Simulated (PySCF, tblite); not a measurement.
# C₅H₁₂B₂BrN: geometry, infrared bands and NMR shifts

Wanted: the infrared bands and NMR shifts of C₅H₁₂B₂BrN (`CC#[N+][B@-](C)(Br)B(C)C`), by calculation.

The runs use tblite 0.8.0 and PySCF 2.14.0, with density-fitted response routines of our own; the level of theory stands in each step. All values are computed, except where a source is named. Atoms are numbered from 0 throughout.

## (1) The molecule as given

21 atoms, charge 0, multiplicity 1; geometry from: force field or distance geometry start.

Bonds of the start (Å): C0–C1 1.49, C1–N2 1.16, N2–B3 1.50, B3–C4 1.61, B3–Br5 2.01, B3–B6 1.67, B6–C7 1.59, B6–C8 1.58, C0–H9 1.10, C0–H10 1.12, C0–H11 1.10, C4–H12 1.13, C4–H13 1.12, C4–H14 1.09, C7–H15 1.12, C7–H16 1.10, C7–H17 1.11, C8–H18 1.13, C8–H19 1.13, C8–H20 1.09.

## (2) Relaxing the molecule with GFN2-xTB

What the job is given:

```
{"job": {"kind": "relax", "xc": "GFN2-xTB", "basis": "xTB"}, "charge": 0, "multiplicity": 1}
C      3.573500     0.741400     0.943100
C      2.272600     0.269600     0.402600
N      1.268400    -0.124600    -0.026400
B     -0.016100    -0.613300    -0.616500
C     -0.182100    -2.197700    -0.376300
Br    -0.131200    -0.231700    -2.590100
B     -1.296300     0.194300     0.079300
C     -2.704200    -0.082200    -0.617100
C     -1.120200     1.631500     0.700400
H      3.806600     0.161500     1.849300
H      4.380500     0.545400     0.190100
H      3.525900     1.831300     1.111100
H     -1.145200    -2.370300     0.194000
H     -0.360900    -2.616700    -1.397700
H      0.668600    -2.652200     0.131200
H     -2.511200    -0.397100    -1.670400
H     -3.333300     0.818200    -0.679800
H     -3.248600    -0.928700    -0.156900
H     -1.533300     1.674200     1.751700
H     -1.805000     2.315700     0.118800
H     -0.117300     2.048400     0.659000
```

On the command line:

```sh
$ OMP_NUM_THREADS=1 python probes_run.py task.json out
```

This one command runs all jobs of the session in turn.

What it wrote:

```text
step      E/eV     max force
  0    -714.23831    1.748
  1    -714.46600    1.727
  2    -714.49974    5.261
  3    -714.67568    1.337
  4    -714.72705    0.758
  5    -714.79851    0.564
  6    -714.84596    0.724
  7    -714.89886    0.566
  8    -714.93930    0.416
  9    -714.96759    0.321
 10    -714.98573    0.285
 11    -715.00062    0.320
 12    -715.01413    0.354
 13    -715.02483    0.307
 14    -715.03257    0.184
 15    -715.03832    0.160
 16    -715.04323    0.188
 17    -715.04736    0.143
 18    -715.05001    0.104
 19    -715.05158    0.086
 20    -715.05274    0.106
 21    -715.05382    0.082
 22    -715.05489    0.079
 23    -715.05590    0.074
 24    -715.05680    0.097
 25    -715.05757    0.080
 26    -715.05818    0.064
 27    -715.05866    0.067
 28    -715.05907    0.058
 29    -715.05947    0.062
 30    -715.05990    0.049
 31    -715.06036    0.072
 32    -715.06077    0.063
 33    -715.06106    0.038
 34    -715.06126    0.041
 35    -715.06146    0.037
 36    -715.06171    0.047
 37    -715.06200    0.052
 38    -715.06228    0.042
 39    -715.06254    0.044
 40    -715.06283    0.041
 41    -715.06316    0.045
 42    -715.06347    0.044
 43    -715.06371    0.034
 44    -715.06389    0.033
 45    -715.06409    0.034
 46    -715.06436    0.048
 47    -715.06474    0.046
 48    -715.06524    0.072
 49    -715.06589    0.082
 50    -715.06677    0.073
 51    -715.06807    0.094
 52    -715.07026    0.147
 53    -715.07383    0.262
 54    -715.07825    0.289
 55    -715.08018    0.365
 56    -715.06331    0.732
 57    -715.08857    0.136
 58    -715.09159    0.135
 59    -715.09114    0.674
 60    -715.10275    0.128
 61    -715.10678    0.146
 62    -715.10829    0.410
 63    -715.11297    0.098
 64    -715.11440    0.099
 65    -715.11761    0.175
 66    -715.11921    0.106
 67    -715.12220    0.134
 68    -715.12483    0.104
 69    -715.12785    0.127
 70    -715.12987    0.112
 71    -715.12786    0.310
 72    -715.13181    0.067
 73    -715.13216    0.044
 74    -715.13277    0.068
 75    -715.13302    0.065
 76    -715.13329    0.024
 77    -715.13338    0.023
 78    -715.13345    0.019
 79    -715.13352    0.016
 80    -715.13359    0.014
 81    -715.13364    0.015
 82    -715.13369    0.014
 83    -715.13376    0.016
 84    -715.13384    0.020
 85    -715.13391    0.018
 86    -715.13395    0.016
 87    -715.13399    0.012
 88    -715.13404    0.015
 89    -715.13409    0.018
 90    -715.13412    0.015
 91    -715.13415    0.010
 92    -715.13417    0.011
 93    -715.13420    0.012
 94    -715.13423    0.018
 95    -715.13428    0.020
 96    -715.13432    0.014
 97    -715.13437    0.014
 98    -715.13443    0.017
 99    -715.13450    0.021
100    -715.13457    0.023
101    -715.13465    0.022
102    -715.13474    0.022
103    -715.13486    0.025
104    -715.13504    0.029
105    -715.13521    0.049
106    -715.13524    0.158
107    -715.13537    0.015
108    -715.13540    0.018
109    -715.13546    0.024
110    -715.13551    0.017
111    -715.13555    0.014
112    -715.13559    0.015
113    -715.13562    0.016
114    -715.13567    0.015
115    -715.13572    0.013
116    -715.13577    0.012
117    -715.13581    0.011
118    -715.13584    0.012
119    -715.13588    0.014
120    -715.13592    0.014
121    -715.13596    0.014
122    -715.13599    0.014
123    -715.13601    0.012
124    -715.13603    0.009
```

Hardware: 1 thread of Arm Neoverse N1, shared host.

Step by step: (not every step is listed)

| step | energy from step 0 (eV) | largest force (eV/Å) |
| --- | --- | --- |
| 0 | 0.0000 | 1.7479 |
| 1 | -0.2277 | 1.7270 |
| 2 | -0.2614 | 5.2613 |
| 3 | -0.4374 | 1.3370 |
| 4 | -0.4887 | 0.7582 |
| 5 | -0.5602 | 0.5644 |
| 6 | -0.6077 | 0.7241 |
| 7 | -0.6606 | 0.5661 |
| 8 | -0.7010 | 0.4157 |
| 19 | -0.8133 | 0.0861 |
| 30 | -0.8216 | 0.0489 |
| 41 | -0.8249 | 0.0449 |
| 52 | -0.8320 | 0.1468 |
| 63 | -0.8747 | 0.0983 |
| 74 | -0.8945 | 0.0683 |
| 85 | -0.8956 | 0.0178 |
| 96 | -0.8960 | 0.0139 |
| 107 | -0.8971 | 0.0151 |
| 118 | -0.8975 | 0.0122 |
| 119 | -0.8976 | 0.0140 |
| 120 | -0.8976 | 0.0136 |
| 121 | -0.8976 | 0.0145 |
| 122 | -0.8977 | 0.0141 |
| 123 | -0.8977 | 0.0121 |
| 124 | -0.8977 | 0.0093 |

Distances of close pairs at the start and the end, largest changes first:

| bond | before (Å) | after (Å) | change (Å) |
| --- | --- | --- | --- |
| B3–Br5 | 2.013 | 2.076 | +0.063 |
| C0–C1 | 1.486 | 1.426 | -0.060 |
| C4–H12 | 1.133 | 1.090 | -0.043 |
| C8–H18 | 1.130 | 1.091 | -0.040 |
| C8–H19 | 1.129 | 1.090 | -0.040 |
| N2–B3 | 1.496 | 1.458 | -0.038 |
| B3–B6 | 1.666 | 1.698 | +0.032 |
| C4–H13 | 1.118 | 1.087 | -0.031 |

The final coordinates are the input of the step that follows.

## (3) Vibrational analysis with GFN2-xTB

What the job is given:

```
{"job": {"kind": "ir", "xc": "GFN2-xTB", "basis": "xTB"}, "charge": 0, "multiplicity": 1}
C      3.400230     0.718501     1.060845
C      2.217184     0.186346     0.469014
N      1.262991    -0.251557    -0.009612
B      0.004048    -0.670388    -0.613989
C     -0.135289    -2.283332    -0.467572
Br     0.279554    -0.148297    -2.604806
B     -1.275356     0.353260    -0.169511
C     -2.757116    -0.074443    -0.515598
C     -1.068321     1.789570     0.462772
H      3.639387     0.153146     1.961944
H      4.231476     0.641091     0.358513
H      3.250409     1.766248     1.324476
H     -0.212648    -2.583736     0.576866
H     -1.028150    -2.641107    -0.974618
H      0.714525    -2.810509    -0.899846
H     -2.860853    -0.267315    -1.583440
H     -3.507994     0.665882    -0.245939
H     -3.021592    -1.010423    -0.023428
H     -1.583953     1.845449     1.422068
H     -1.525266     2.556506    -0.162192
H     -0.032186     2.082052     0.633582
```

What it wrote:

```text
mode    cm-1     km/mol
  1     -62.8      0.54
  2     -32.0      0.17
  3      22.8      0.77
  4      51.5      4.46
  5      59.1      4.29
  6      69.6      2.91
  7      75.6      2.37
  8     154.2      0.16
  9     164.7      0.25
 10     196.1      2.76
 11     231.3      0.57
 12     250.1      4.44
 13     288.3      4.55
 14     302.3      0.06
 15     333.3      0.76
 16     360.1      7.89
 17     404.1      5.28
 18     442.8      2.17
 19     560.9      0.54
 20     717.5      0.15
 21     728.7      0.93
 22     837.4      3.52
 23     846.9    143.16
 24     868.2      0.98
 25     913.0     16.58
 26     944.5     50.70
 27     969.6     46.79
 28     993.3     21.51
 29    1000.2      2.50
 30    1075.1    201.29
 31    1102.4     57.03
 32    1116.5    116.98
 33    1368.0     32.78
 34    1383.4     33.87
 35    1389.9     19.79
 36    1394.1      3.69
 37    1404.6     16.45
 38    1410.4     15.33
 39    1488.3      1.12
 40    1492.3      2.32
 41    1497.0      0.65
 42    1501.1      2.34
 43    1514.7      1.45
 44    1516.5      2.73
 45    2352.4     57.83
 46    2990.4     28.17
 47    2993.7      5.44
 48    2994.5     27.84
 49    2996.6     31.06
 50    2999.7      1.35
 51    3002.5     79.83
 52    3007.8      0.31
 53    3009.0     41.92
 54    3010.6     16.29
 55    3012.9     16.69
 56    3021.0     39.43
 57    3039.9     25.70
```

Hardware: 1 thread of Arm Neoverse N1, shared host.

Which atoms move in the most intense modes:

| cm⁻¹ | km/mol | atoms |
| --- | --- | --- |
| 847 | 143.2 | B6 25 %, H17 16 %, H15 13 %, H18 12 % |
| 944 | 50.7 | B3 33 %, H13 25 %, C4 17 % |
| 970 | 46.8 | B3 32 %, H14 20 %, C4 15 % |
| 1075 | 201.3 | B6 25 %, N2 17 %, B3 13 %, C0 12 % |
| 1102 | 57.0 | B6 27 %, N2 14 %, B3 13 % |
| 1116 | 117.0 | B6 63 %, C7 11 % |
| 2352 | 57.8 | C1 59 %, N2 39 % |
| 3002 | 79.8 | H12 52 %, H14 36 % |

## (4) Nuclear shieldings: PBE0/pcSseg-1

Same as in step 3 but for these lines:

```diff
@@ -1,2 +1,2 @@
-{"job": {"kind": "ir", "xc": "GFN2-xTB", "basis": "xTB"}, "charge": 0, "multiplicity": 1}
+{"job": {"kind": "nmr", "xc": "PBE0", "basis": "pcSseg-1"}, "charge": 0, "multiplicity": 1}
 C      3.400230     0.718501     1.060845
```

Level: GIAO PBE0/pcSseg-1 NMR shielding, non-relativistic, gas phase.

What it wrote:

```text
coarse grid: 78376 points
cycle   1  E = -2875.2719829193  dE = -2.775e-01  |g| = 9.315e-01  |ddm| = 4.136e+00
cycle   2  E = -2875.0275248083  dE =  2.445e-01  |g| = 1.237e+00  |ddm| = 1.786e+00
cycle   3  E = -2875.3609447176  dE = -3.334e-01  |g| = 4.627e-01  |ddm| = 1.367e+00
cycle   4  E = -2875.4049478974  dE = -4.400e-02  |g| = 1.444e-01  |ddm| = 3.557e-01
cycle   5  E = -2875.4092781353  dE = -4.330e-03  |g| = 3.416e-02  |ddm| = 1.290e-01
cycle   6  E = -2875.4095466291  dE = -2.685e-04  |g| = 8.721e-03  |ddm| = 3.943e-02
cycle   7  E = -2875.4095640910  dE = -1.746e-05  |g| = 1.908e-03  |ddm| = 9.404e-03
cycle   8  E = -2875.4095648812  dE = -7.902e-07  |g| = 3.991e-04  |ddm| = 2.429e-03
final grid: 166992 points
cycle   9  E = -2875.4096212541  dE = -6.697e-08  |g| = 5.581e-04  |ddm| = 2.912e-03
cycle  10  E = -2875.4096211374  dE =  1.167e-07  |g| = 9.370e-04  |ddm| = 1.341e-03
cycle  11  E = -2875.4096213176  dE = -1.803e-07  |g| = 2.043e-04  |ddm| = 6.886e-04
cycle  12  E = -2875.4096213271  dE = -9.412e-09  |g| = 1.683e-05  |ddm| = 1.837e-04
cycle  13  E = -2875.4096213271  dE = -7.594e-11  |g| = 5.897e-06  |ddm| = 2.888e-05
converged SCF energy = -2875.4096213271

GIAO shielding tensors (ppm)
atom      isotropic    diamagn.    paramagn.     s11        s22        s33       span
  0 C      184.464     248.643     -64.179    176.001    176.950    200.442     24.442
  1 C       61.853     277.072    -215.219    -18.579    -12.798    216.936    235.515
  2 N       31.076     331.567    -300.490   -128.087   -118.197    339.513    467.600
  3 B      118.887     183.747     -64.860    104.763    122.633    129.266     24.503
  4 C      177.407     249.860     -72.452    169.030    173.978    189.214     20.184
  5 Br    2503.256    3126.200    -622.944   2014.324   2628.525   2866.920    852.596
  6 B        7.810     190.901    -183.091    -64.917    -38.383    126.731    191.648
  7 C      173.026     252.555     -79.529    153.243    179.134    186.701     33.458
  8 C      172.804     254.411     -81.607    153.833    179.961    184.617     30.784
  9 H       29.180      26.554       2.626     24.222     26.818     36.501     12.279
 10 H       29.024      25.380       3.644     23.797     27.191     36.084     12.286
 11 H       28.930      28.236       0.695     23.227     27.569     35.994     12.767
 12 H       31.757      31.773      -0.017     28.042     28.267     38.961     10.919
 13 H       31.011      31.106      -0.095     26.904     29.330     36.799      9.895
 14 H       31.285      30.428       0.857     27.503     29.621     36.731      9.228
 15 H       30.241      30.677      -0.435     25.415     31.311     33.998      8.583
 16 H       30.862      30.550       0.311     26.813     29.822     35.950      9.136
 17 H       30.866      31.373      -0.507     25.563     31.183     35.851     10.288
 18 H       31.106      31.910      -0.804     26.715     29.625     36.977     10.261
 19 H       30.477      31.244      -0.767     27.505     28.253     35.673      8.167
 20 H       30.705      35.912      -5.207     26.285     30.948     34.881      8.597
```

It took 1.8 min on 1 thread of Arm Neoverse N1, shared host; peak memory 1.1 GiB.

Shifts follow as δ = σ(reference) − σ, with reference shieldings (ppm) from runs at the same level and on the same kind of geometry: 1H TMS 31.72, 13C TMS 186.9, 15N NH3 267.7, 11B BF3·OEt2 100.1, 79Br HBr 2622. The references are single molecules in the gas phase, so shifts against H2O, NH3, PH3, H3PO4 or CFCl3 are not on the usual liquid scales and can be off by tens of ppm. Atoms listed in one row are averaged.

| atoms | environment | σ (ppm) | δ (ppm) | δ scaled to CDCl3 |
| --- | --- | --- | --- | --- |
| C1 | nitrilium-type carbon | 61.9 | 125.1 | 120.2 |
| C7, C8 | methyl carbon bonded to B | 172.9 | 14.0 | 11.8 |
| C4 | methyl carbon bonded to B | 177.4 | 9.5 | 7.4 |
| C0 | methyl carbon α to a nitrile | 184.5 | 2.5 | 0.5 |
| H9, H10, H11 | hydrogen on a methyl carbon α to a nitrile | 29.04 | 2.67 | 2.62 |
| H15, H16, H17, H18, H19, H20 | hydrogen on a methyl carbon bonded to B | 30.71 | 1.01 | 1.06 |
| H12, H13, H14 | hydrogen on a methyl carbon bonded to B | 31.35 | 0.37 | 0.45 |
| N2 | donor nitrogen of a Lewis adduct | 31.1 | 236.7 | – |
| B6 | boron bonded to 2 C, B | 7.8 | 92.3 | – |
| B3 | boron bonded to C, B, Br, N | 118.9 | -18.8 | – |
| Br5 | bromine bonded to B | 2503 | 119 | – |

The scaled column applies a straight-line fit of computed shieldings to shifts measured in CDCl3, with any fitted terms for Cl, Br or S neighbours (root-mean-square error 0.16 ppm for H, 1.9 ppm for C).

The run also stored atomic charges by several schemes (e):

| atoms | Mulliken | IAO | Hirshfeld | ESP fit |
| --- | --- | --- | --- | --- |
| C0 | -0.16 | -0.46 | -0.06 | -0.59 |
| C1 | 0.16 | 0.23 | 0.19 | 0.45 |
| N2 | -0.29 | 0.03 | -0.01 | -0.18 |
| B3 | 0.25 | -0.08 | 0.01 | 0.05 |
| C4 | -0.45 | -0.54 | -0.21 | -0.49 |
| Br5 | -0.37 | -0.21 | -0.18 | -0.29 |
| B6 | 0.28 | 0.23 | 0.12 | 0.62 |
| C7, C8 | -0.50 | -0.56 | -0.20 | -0.77 |

Mayer bond orders: C0–C1 1.05, C1–N2 2.63, N2–B3 0.66, B3–C4 1.01, B3–Br5 0.85, B3–B6 0.90, B6–C7 1.04, B6–C8 1.06.

## (5) What came out

| quantity | value |
| --- | --- |
| strongest single infrared mode (GFN2-xTB) | 1075 cm⁻¹, 201 km/mol |
| zero-point energy (GFN2-xTB) | 102.7 kcal/mol |
| 13C shifts against TMS (PBE0/pcSseg-1, means over atoms taken as alike) | 125.1, 14.0, 9.5, 2.5 ppm |
| 1H shifts against TMS (PBE0/pcSseg-1, means over atoms taken as alike) | 2.67, 1.01, 0.37 ppm |
| 15N shifts against NH3 (PBE0/pcSseg-1) | 236.7 ppm |
| 11B shifts against BF3·OEt2 (PBE0/pcSseg-1) | 92.3, -18.8 ppm |
| 79Br shifts against HBr (PBE0/pcSseg-1) | 119 ppm |

In words: Relaxing lowered the energy by 0.898 eV in 124 steps; the close pair that moved most is B3–Br5, from 2.013 to 2.076 Å. The lowest mode is imaginary (63i cm⁻¹), so the xTB geometry is not a minimum. The strongest single mode, at 1075 cm⁻¹, is spread over several atoms, B6, N2, B3, C0 among them. Unscaled tight-binding wavenumbers are off by several per cent, some by more. Its intensities can rank the bands wrongly. At PBE0/pcSseg-1: The widest tensor belongs to Br5: span 853 ppm, with a paramagnetic part of -623 ppm. Spin-orbit coupling is left out, which matters for shieldings and couplings at and beside the heavy atoms.
